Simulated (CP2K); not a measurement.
**SnS (SMILES [S][Sn]) at HF-D4/TZVP-MOLOPT-PBE0-GTH (core potential, admm exchange OPTX, admm type typed, ngrids 5)**

Wanted: a geometry optimisation of SnS. 

Program for the calculation: CP2K 2026.2.

1 further run of the same task is left out (set aside as unsound or not needed). Runs told in other sessions of the task aren't counted.

**1. The structure to begin with**

SnS has 2 atoms, charge 0, and is taken as a singlet. As SMILES, `[S][Sn]`. The bond length is the measured one. The run starts from this shape.

Bond lengths: S1–Sn2 2.209 Å.

**2. A geometry optimisation at HF-D4/TZVP-MOLOPT-PBE0-GTH (core potential, admm exchange OPTX, admm type typed, ngrids 5)**

File molecule.inp:

```
&GLOBAL
 PROJECT_NAME molecule
 RUN_TYPE GEO_OPT
 PRINT_LEVEL LOW
&END

&FORCE_EVAL
 METHOD Quickstep
 &DFT
  BASIS_SET_FILE_NAME BASIS_MOLOPT_UZH
  BASIS_SET_FILE_NAME BASIS_ADMM_UZH
  POTENTIAL_FILE_NAME POTENTIAL_UZH
  &QS
   METHOD GAPW
   EPS_DEFAULT 1.0E-10
  &END
  &MGRID
   CUTOFF 280
   REL_CUTOFF 40
   NGRIDS 5
  &END
  &POISSON
   PERIODIC NONE
   POISSON_SOLVER ANALYTIC
  &END
  &SCF
   SCF_GUESS ATOMIC
   EPS_SCF 1.0E-06
   MAX_SCF 100
   ADDED_MOS 5
   &DIAGONALIZATION
    ALGORITHM STANDARD
   &END
   &MIXING
    METHOD DIRECT_P_MIXING
    ALPHA 0.4
   &END
  &END
  # functional
  &XC
   &XC_FUNCTIONAL NONE
   &END
   &HF
    FRACTION 1
    &SCREENING
     EPS_SCHWARZ 1.0E-09
    &END
    &MEMORY
     MAX_MEMORY 1050
    &END
   &END
   &VDW_POTENTIAL
    POTENTIAL_TYPE PAIR_POTENTIAL
    &PAIR_POTENTIAL
     TYPE DFTD4
     REFERENCE_FUNCTIONAL HF
    &END
   &END
  &END
  &AUXILIARY_DENSITY_MATRIX_METHOD
   METHOD BASIS_PROJECTION
   ADMM_PURIFICATION_METHOD NONE
   EXCH_CORRECTION_FUNC OPTX
  &END
  # extra output
  &PRINT
   &MOMENTS
    PERIODIC F
    REFERENCE COM
    MAX_MOMENT 1
   &END
   &MULLIKEN OFF
   &END
   &HIRSHFELD OFF
   &END
  &END
 &END
 # atoms, cell and kinds
 &SUBSYS
  &CELL
   ABC 8.2 8.2 10.4
   PERIODIC NONE
  &END
  &COORD
   S      0.000000     0.000000     0.000000
   Sn     0.000000     0.000000     2.209026
  &END
  &TOPOLOGY
   &CENTER_COORDINATES
   &END
  &END
  &KIND S
   BASIS_SET ORB TZVP-MOLOPT-PBE0-GTH-q6
   BASIS_SET AUX_FIT admm-dzp-q6
   POTENTIAL GTH-PBE0-q6
  &END
  &KIND Sn
   BASIS_SET ORB TZVP-MOLOPT-PBE0-GTH-q4
   BASIS_SET AUX_FIT admm-dzp-q4
   POTENTIAL GTH-PBE0-q4
  &END
 &END
&END

&MOTION
 &GEO_OPT
  OPTIMIZER BFGS
  MAX_ITER 100
  MAX_FORCE 2.0E-04
  RMS_FORCE 1.3E-04
 &END
 &PRINT
  &TRAJECTORY
   &EACH
    GEO_OPT 1
   &END
  &END
  &FORCES ON
   &EACH
    GEO_OPT 1
   &END
  &END
  &RESTART OFF
  &END
  &RESTART_HISTORY OFF
  &END
 &END
&END
```

Command:

```console
$ OMP_NUM_THREADS=1 cp2k.psmp -i molecule.inp -o molecule.out
```

Log:

```text
CP2K| version string:                                       CP2K version 2026.2
[...]
 GLOBAL| Method name                                                        CP2K
[...]
 GLOBAL| Run type                                                        GEO_OPT
[...]
                             - Atoms:                                          2
[...]
                             - Spherical basis functions:                     34
[...]
 Number of electrons:                                                         10
[...]
     1 P_Mix/Diag. 0.40E+00    1.0     0.61311640       -13.1248398074 -1.31E+01
[...]
  *** SCF run converged in    22 steps ***
[...]
 ENERGY| Total FORCE_EVAL ( QS ) energy [hartree]            -13.484266717573920
[...]
 OPT| Step number                                                              0
[...]
 OPT| Total energy [hartree]                                      -13.4842667176
[...]
 OPT| Step number                                                              2
[...]
 OPT| Total energy [hartree]                                      -13.4844755842
[...]
 OPT| Step number                                                              3
[...]
 OPT| Total energy [hartree]                                      -13.4844756124
[...]
 ***                    GEOMETRY OPTIMIZATION COMPLETED                      ***
[...]
    11 DIIS/Diag.  0.39E-06    0.7     0.00000073       -13.4844756124 -4.95E-12
  *** SCF run converged in    11 steps ***
[...]
  Overlap energy of the core charge distribution:               0.00000006171547
  Self energy of the core charge distribution:                -31.43034871723899
  Core Hamiltonian energy:                                      6.56298291015859
  Hartree energy:                                              14.19878185267068
  Exchange-correlation energy:                                 -0.00634704198075
  Hartree-Fock Exchange energy:                                -2.80375588014817
  Dispersion energy:                                           -0.00578879753953
[...]
  Dipole moment [Debye]
    X=  0.1437569E-07 Y=  0.2098791E-07 Z=  0.4319903E+01  Total=      4.3199029
 ENERGY| Total FORCE_EVAL ( QS ) energy [hartree]            -13.484475612362687
[...]
```

It took 54 s on 1 thread of Arm Neoverse V1, shared host; peak memory 0.52 GiB.

The path in brief:

```csv
step,energy from the first frame kept (eV)
0,0.0000
1,-0.0018
2,-0.0057
3,-0.0057
```

After the run. Bond lengths: S1–Sn2 2.229 Å.

**3. Results**

At HF-D4/TZVP-MOLOPT-PBE0-GTH (core potential, admm exchange OPTX, admm type typed, ngrids 5):

```
               quantity          value
total energy at the end   -13.48448 Eh
          dipole moment         4.32 D
            bond length        2.229 Å
      dispersion energy  -15.20 kJ/mol
```

**Reading.** At the final geometry: Bond lengths: S1–Sn2 2.229 Å. The optimisation took 3 steps and changed the energy by -0.006 eV.
